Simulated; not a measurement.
# FH5N2SSi (built from SMILES N[Si](N)(F)S): search for a transition state

Aim: find the saddle point of a 1,2-elimination that is to form F2–H4 and break Si1–F2, S3–H4, prove it by its vibrations, and relax downhill on both sides to see what it joins.

The runs use an electronic-structure code, Gaussian basis; PBE0-D4, def2-SVP first, then def2-TZVP.

114 further runs of the same task are left out: 114 set aside as unsound or not needed.

### 1 Where the work starts

The guess: 10 atoms, charge 0, spin multiplicity 1.

Atoms are counted from 1 here; the program's logs count them from 0.

Bond lengths: Si1–S3 2.044 Å, Si1–N5 1.696 Å, Si1–N6 1.695 Å, S3–H4 1.614 Å, N5–H7 1.007 Å, N5–H8 1.006 Å, N6–H9 1.006 Å, N6–H10 1.006 Å. Angles: S3–Si1–N5 125.1°, S3–Si1–N6 125.0°, N5–Si1–N6 108.9°, Si1–S3–H4 74.5°, Si1–N5–H7 122.1°, Si1–N5–H8 119.8°, H7–N5–H8 111.9°, Si1–N6–H9 122.4°, Si1–N6–H10 119.9°, H9–N6–H10 112.0°.

Geometry (Å):

```
Si   -0.1885    0.0023    0.4081
F     2.0394   -0.7055   -0.1789
S     0.6799   -0.5949    2.1591
H     1.8047   -0.8161    1.0231
N    -0.2715    1.6040   -0.1421
N    -1.1979   -0.9617   -0.5537
H    -0.4989    1.8315   -1.0959
H     0.3058    2.3094    0.2840
H    -1.4402   -0.7130   -1.4982
H    -1.2327   -1.9559   -0.4055
```

Distances that are to change: F2–H4 1.23 Å, Si1–F2 2.41 Å, S3–H4 1.61 Å.

### 2 Constrained relaxation of the guess

hold/in.yaml reads:

```yaml
crystal:
  periodic: [false, false, false]
  atoms:
    - {symbol: Si, position_ang: [-0.188500, 0.002300, 0.408100]}
    - {symbol: F, position_ang: [2.039400, -0.705500, -0.178900]}
    - {symbol: S, position_ang: [0.679900, -0.594900, 2.159100]}
    - {symbol: H, position_ang: [1.804700, -0.816100, 1.023100]}
    - {symbol: N, position_ang: [-0.271500, 1.604000, -0.142100]}
    - {symbol: N, position_ang: [-1.197900, -0.961700, -0.553700]}
    - {symbol: H, position_ang: [-0.498900, 1.831500, -1.095900]}
    - {symbol: H, position_ang: [0.305800, 2.309400, 0.284000]}
    - {symbol: H, position_ang: [-1.440200, -0.713000, -1.498200]}
    - {symbol: H, position_ang: [-1.232700, -1.955900, -0.405500]}
basis:
  gaussian: {orbitals: def2-SVP}
hamiltonian: {xc: pbe0, dispersion: d4}
relax: {f_tol: 0.04, max_steps: 150, escape_saddle: false, constraints: [{distance: [1, 3]}, {distance: [0, 1]}, {distance: [2, 3]}]}
```

Command:

```
dft run in.yaml --threads 4 --pin off --events-out ev --progress --plain --max-ram 9574MiB
```

After this run come: A starting Hessian; Saddle search in the small basis; Saddle search in triple zeta; Checking the order of the point; Relaxing after a step of 0.30 Å one way along the mode; Relaxing after a step of 0.30 Å the other way along the mode.

Q: Predict the outcome of this session. Wanted: imaginary mode; barrier from the start side; barrier from the end side; energy of the step; pairs that change; zero-point energy at the saddle.

**Answer**, as computed:

```
                       quantity                                      value
                 imaginary mode                                  336i cm⁻¹
    barrier from the start side                               188.8 kJ/mol
      barrier from the end side                                 8.7 kJ/mol
             energy of the step                              +180.2 kJ/mol
              pairs that change  F2–H4 formed, Si1–F2 broken, S3–H4 broken
zero-point energy at the saddle                                   1.749 eV
```

In words: One imaginary mode, 336i cm⁻¹, makes this a first-order saddle. It joins the planned start and end. At PBE0-D4/def2-TZVP the electronic barrier is 188.8 kJ/mol, about 76 kT at 298 K, and the step runs 180.2 kJ/mol uphill. A step off the saddle overshot and began above it in energy, so the link to its end is likely but not proven. Lower complexes than these ends may exist.

Run times: 122 of the runs behind this (inputs of 2 to 10 atoms) took 0.1 s to 2.6 min of wall time each (median 2.9 s), on 4 threads of Arm Neoverse V1. Of these: PBE0-D4/def2-SVP (5 runs, 10 atoms), 1 to 56 s each; PBE0-D4/def2-TZVP relaxation (2 runs, 2 to 8 atoms), 0.65 to 13 s each; PBE0-D4/def2-TZVP (2 runs, 10 atoms), 60 s to 2.1 min each; PBE0-D4/def2-TZVP vibrational analysis (5 runs, 2 to 10 atoms), 0.85 s to 2.3 min each. Each time covers all that its run computed. The hosts were shared, and the program was a development build.
